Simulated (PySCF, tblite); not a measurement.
# C4H12B2O3S: geometry, infrared bands and NMR shifts

What infrared bands and NMR shifts should C4H12B2O3S (`CB(CB(O)O)C[S@](C)=O`) show?

Computed with tblite 0.8.0 and PySCF 2.14.0, with density-fitted response routines of our own, on a single molecule in the gas phase. Atoms count from 0, in the outputs and in this text.

**1. The starting structure**

22 atoms, charge 0, multiplicity 1; geometry from: force field or distance geometry start.

Bonds of the start (Å): C0–B1 1.60, B1–C2 1.59, C2–B3 1.60, B3–O4 1.46, B3–O5 1.47, B1–C6 1.59, C6–S7 1.79, S7–C8 1.80, S7–O9 1.53, C0–H10 1.09, C0–H11 1.09, C0–H12 1.13, C2–H13 1.10, C2–H14 1.11, O4–H15 0.97, O5–H16 1.00, C6–H17 1.10, C6–H18 1.10, C8–H19 1.10, C8–H20 1.14, C8–H21 1.10.

**2. Geometry optimisation with GFN2-xTB**

The job: settings as JSON, then the geometry in Å.

```
{"job": {"kind": "relax", "xc": "GFN2-xTB", "basis": "xTB"}, "charge": 0, "multiplicity": 1}
C      0.620800     1.698300    -0.419900
B      0.317000     0.158100    -0.123900
C      1.477400    -0.916800    -0.018200
B      2.878600    -0.237000     0.341000
O      3.639200     0.502100    -0.668500
O      3.706700    -1.015700     1.280700
C     -1.110800    -0.116000     0.512700
S     -2.367600    -0.167700    -0.766900
C     -4.002200    -0.484100    -0.072800
O     -2.012800    -1.351200    -1.674500
H      0.961600     1.824400    -1.448100
H      1.308200     2.016700     0.361400
H     -0.342200     2.289900    -0.320400
H      1.214400    -1.696800     0.704400
H      1.562800    -1.405900    -1.015800
H      3.268600     1.378500    -0.856400
H      4.549600    -0.494600     1.393900
H     -1.397500     0.722400     1.171500
H     -1.157300    -1.043400     1.102000
H     -4.040600    -0.306300     1.016200
H     -4.764000     0.182300    -0.589700
H     -4.320400    -1.517800    -0.295000
```

Run with:

```
OMP_NUM_THREADS=1 python probes_run.py task.json out
```

This one command runs all jobs of the session in turn.

The program printed:

```text
step      E/eV     max force
  0    -886.59526    4.189
  1    -887.39877    2.402
  2    -887.71904    1.788
  3    -887.81827    0.898
  4    -887.90296    0.636
  5    -887.93693    0.806
  6    -888.00909    0.976
  7    -888.05197    0.640
  8    -888.10331    0.556
  9    -888.13595    0.604
 10    -888.16431    0.658
 11    -888.18224    0.612
 12    -888.19698    0.269
 13    -888.20980    0.328
 14    -888.21944    0.294
 15    -888.22870    0.260
 16    -888.23677    0.223
 17    -888.24484    0.243
 18    -888.25168    0.265
 19    -888.25674    0.225
 20    -888.26057    0.159
 21    -888.26429    0.146
 22    -888.26852    0.185
 23    -888.27286    0.174
 24    -888.27642    0.125
 25    -888.27882    0.097
 26    -888.28050    0.086
 27    -888.28168    0.090
 28    -888.28252    0.077
 29    -888.28327    0.072
 30    -888.28402    0.058
 31    -888.28481    0.064
 32    -888.28577    0.068
 33    -888.28716    0.110
 34    -888.28914    0.125
 35    -888.29135    0.098
 36    -888.29312    0.100
 37    -888.29445    0.089
 38    -888.29586    0.079
 39    -888.29770    0.112
 40    -888.29988    0.139
 41    -888.30186    0.124
 42    -888.30323    0.078
 43    -888.30424    0.078
 44    -888.30537    0.078
 45    -888.30692    0.132
 46    -888.30902    0.172
 47    -888.31174    0.165
 48    -888.31497    0.131
 49    -888.31812    0.138
 50    -888.32062    0.137
 51    -888.32284    0.173
 52    -888.32423    0.177
 53    -888.32642    0.142
 54    -888.32846    0.098
 55    -888.33247    0.119
 56    -888.33488    0.116
 57    -888.33987    0.180
 58    -888.34388    0.183
 59    -888.34513    0.177
 60    -888.34851    0.092
 61    -888.34948    0.067
 62    -888.35056    0.059
 63    -888.35126    0.051
 64    -888.35218    0.063
 65    -888.35292    0.082
 66    -888.35374    0.083
 67    -888.35457    0.064
 68    -888.35529    0.056
 69    -888.35576    0.037
 70    -888.35611    0.042
 71    -888.35655    0.047
 72    -888.35717    0.071
 73    -888.35788    0.085
 74    -888.35848    0.066
 75    -888.35898    0.052
 76    -888.35945    0.070
 77    -888.35992    0.059
 78    -888.36026    0.043
 79    -888.36047    0.028
 80    -888.36063    0.035
 81    -888.36082    0.047
 82    -888.36101    0.043
 83    -888.36116    0.023
 84    -888.36125    0.020
 85    -888.36131    0.022
 86    -888.36141    0.029
 87    -888.36153    0.029
 88    -888.36166    0.025
 89    -888.36180    0.025
 90    -888.36196    0.033
 91    -888.36214    0.037
 92    -888.36233    0.034
 93    -888.36246    0.023
 94    -888.36256    0.025
 95    -888.36266    0.026
 96    -888.36278    0.024
 97    -888.36291    0.026
 98    -888.36302    0.023
 99    -888.36310    0.021
100    -888.36316    0.018
101    -888.36322    0.018
102    -888.36330    0.021
103    -888.36339    0.034
104    -888.36352    0.040
105    -888.36370    0.039
106    -888.36395    0.042
107    -888.36425    0.041
108    -888.36452    0.034
109    -888.36473    0.031
110    -888.36493    0.035
111    -888.36519    0.045
112    -888.36551    0.045
113    -888.36578    0.036
114    -888.36602    0.040
115    -888.36629    0.038
116    -888.36663    0.046
117    -888.36703    0.052
118    -888.36742    0.048
119    -888.36768    0.080
120    -888.36810    0.043
121    -888.36856    0.061
122    -888.36936    0.060
123    -888.36982    0.126
124    -888.37018    0.041
125    -888.37046    0.059
126    -888.37076    0.039
127    -888.37110    0.053
128    -888.37167    0.049
129    -888.37215    0.061
130    -888.37200    0.125
131    -888.37298    0.051
132    -888.37334    0.032
133    -888.37380    0.069
134    -888.37409    0.038
135    -888.37432    0.028
136    -888.37456    0.039
137    -888.37468    0.035
138    -888.37483    0.037
139    -888.37505    0.048
140    -888.37526    0.039
141    -888.37551    0.042
142    -888.37597    0.041
143    -888.37636    0.051
144    -888.37713    0.062
145    -888.37601    0.160
146    -888.37819    0.132
147    -888.37885    0.059
148    -888.37975    0.069
149    -888.38048    0.137
150    -888.38150    0.068
151    -888.38238    0.058
152    -888.38437    0.191
153    -888.38645    0.068
154    -888.38811    0.054
155    -888.38195    0.340
156    -888.38969    0.058
157    -888.39053    0.057
158    -888.38772    0.284
159    -888.39283    0.049
160    -888.39404    0.060
161    -888.39286    0.288
162    -888.39742    0.080
163    -888.39887    0.065
164    -888.39749    0.356
165    -888.40239    0.073
166    -888.40360    0.086
167    -888.40187    0.275
168    -888.40625    0.053
169    -888.40736    0.058
170    -888.40647    0.232
171    -888.41037    0.067
172    -888.41154    0.074
173    -888.41164    0.196
174    -888.41454    0.099
175    -888.41534    0.065
176    -888.41628    0.058
177    -888.41687    0.056
178    -888.41733    0.054
179    -888.41780    0.047
180    -888.41809    0.051
181    -888.41836    0.039
182    -888.41865    0.038
183    -888.41889    0.026
184    -888.41905    0.029
185    -888.41922    0.034
186    -888.41940    0.034
187    -888.41959    0.042
188    -888.41980    0.050
189    -888.42003    0.037
190    -888.42030    0.031
191    -888.42070    0.039
192    -888.42119    0.051
193    -888.42161    0.050
194    -888.42192    0.041
195    -888.42221    0.033
196    -888.42253    0.038
197    -888.42289    0.053
198    -888.42325    0.054
199    -888.42358    0.045
200    -888.42389    0.043
201    -888.42417    0.041
202    -888.42439    0.038
203    -888.42454    0.027
204    -888.42467    0.022
205    -888.42482    0.023
206    -888.42503    0.034
207    -888.42530    0.040
208    -888.42559    0.038
209    -888.42585    0.031
210    -888.42609    0.034
211    -888.42632    0.033
212    -888.42658    0.030
213    -888.42688    0.037
214    -888.42728    0.041
215    -888.42786    0.060
216    -888.42872    0.072
217    -888.42979    0.088
218    -888.43098    0.084
219    -888.43209    0.069
220    -888.43337    0.084
221    -888.43418    0.154
222    -888.43439    0.233
223    -888.43606    0.093
224    -888.43663    0.066
225    -888.43715    0.047
226    -888.43793    0.050
227    -888.43831    0.049
228    -888.43901    0.066
229    -888.43952    0.047
230    -888.43991    0.040
231    -888.44018    0.039
232    -888.44039    0.026
233    -888.44057    0.031
234    -888.44069    0.035
235    -888.44082    0.033
236    -888.44103    0.030
237    -888.44131    0.044
238    -888.44163    0.048
239    -888.44196    0.047
240    -888.44225    0.036
241    -888.44249    0.025
242    -888.44267    0.027
243    -888.44278    0.024
244    -888.44287    0.024
245    -888.44296    0.023
246    -888.44308    0.026
247    -888.44316    0.025
248    -888.44325    0.019
249    -888.44335    0.019
250    -888.44345    0.019
251    -888.44355    0.022
252    -888.44366    0.021
253    -888.44377    0.023
254    -888.44390    0.024
255    -888.44405    0.030
256    -888.44422    0.031
257    -888.44440    0.030
258    -888.44458    0.031
259    -888.44479    0.034
260    -888.44507    0.038
261    -888.44546    0.046
262    -888.44594    0.051
263    -888.44636    0.049
264    -888.44666    0.036
265    -888.44691    0.038
266    -888.44720    0.071
267    -888.44764    0.074
268    -888.44831    0.073
269    -888.44876    0.062
270    -888.44936    0.058
271    -888.45010    0.041
272    -888.45062    0.068
273    -888.45069    0.108
274    -888.45133    0.037
275    -888.45156    0.038
276    -888.45189    0.041
277    -888.45224    0.038
278    -888.45262    0.036
279    -888.45287    0.035
280    -888.45298    0.029
281    -888.45304    0.027
282    -888.45312    0.026
283    -888.45317    0.019
284    -888.45321    0.012
285    -888.45325    0.013
286    -888.45328    0.010
287    -888.45330    0.011
288    -888.45332    0.010
289    -888.45335    0.008
```

Run time: 4.5 s. Hardware: 1 thread of Arm Neoverse N1, shared host; peak memory 0.19 GiB.

Step by step: (not every step is listed)

```
step  energy from step 0 (eV)  largest force (eV/Å)
   0                   0.0000                4.1891
   1                  -0.8035                2.4019
   2                  -1.1238                1.7883
   3                  -1.2230                0.8981
   4                  -1.3077                0.6355
   5                  -1.3417                0.8061
   6                  -1.4138                0.9758
   7                  -1.4567                0.6404
   8                  -1.5080                0.5557
  35                  -1.6961                0.0978
  62                  -1.7553                0.0588
  89                  -1.7665                0.0248
 116                  -1.7714                0.0462
 143                  -1.7811                0.0507
 170                  -1.8112                0.2319
 197                  -1.8276                0.0527
 224                  -1.8414                0.0659
 251                  -1.8483                0.0220
 278                  -1.8574                0.0361
 284                  -1.8579                0.0122
 285                  -1.8580                0.0135
 286                  -1.8580                0.0103
 287                  -1.8580                0.0109
 288                  -1.8581                0.0100
 289                  -1.8581                0.0079
```

Distances of close pairs at the start and the end, largest changes first:

```
  bond  before (Å)  after (Å)  change (Å)
 B3–O5       1.475      1.354      -0.120
 B3–O4       1.464      1.364      -0.101
 C6–S7       1.794      1.867      +0.073
 S7–O9       1.533      1.466      -0.067
C8–H20       1.136      1.085      -0.051
 S7–C8       1.804      1.853      +0.049
C0–H12       1.135      1.089      -0.046
O5–H16       0.997      0.958      -0.039
```

The end geometry stands in the next job.

(Part 1 of 2 ends here.)
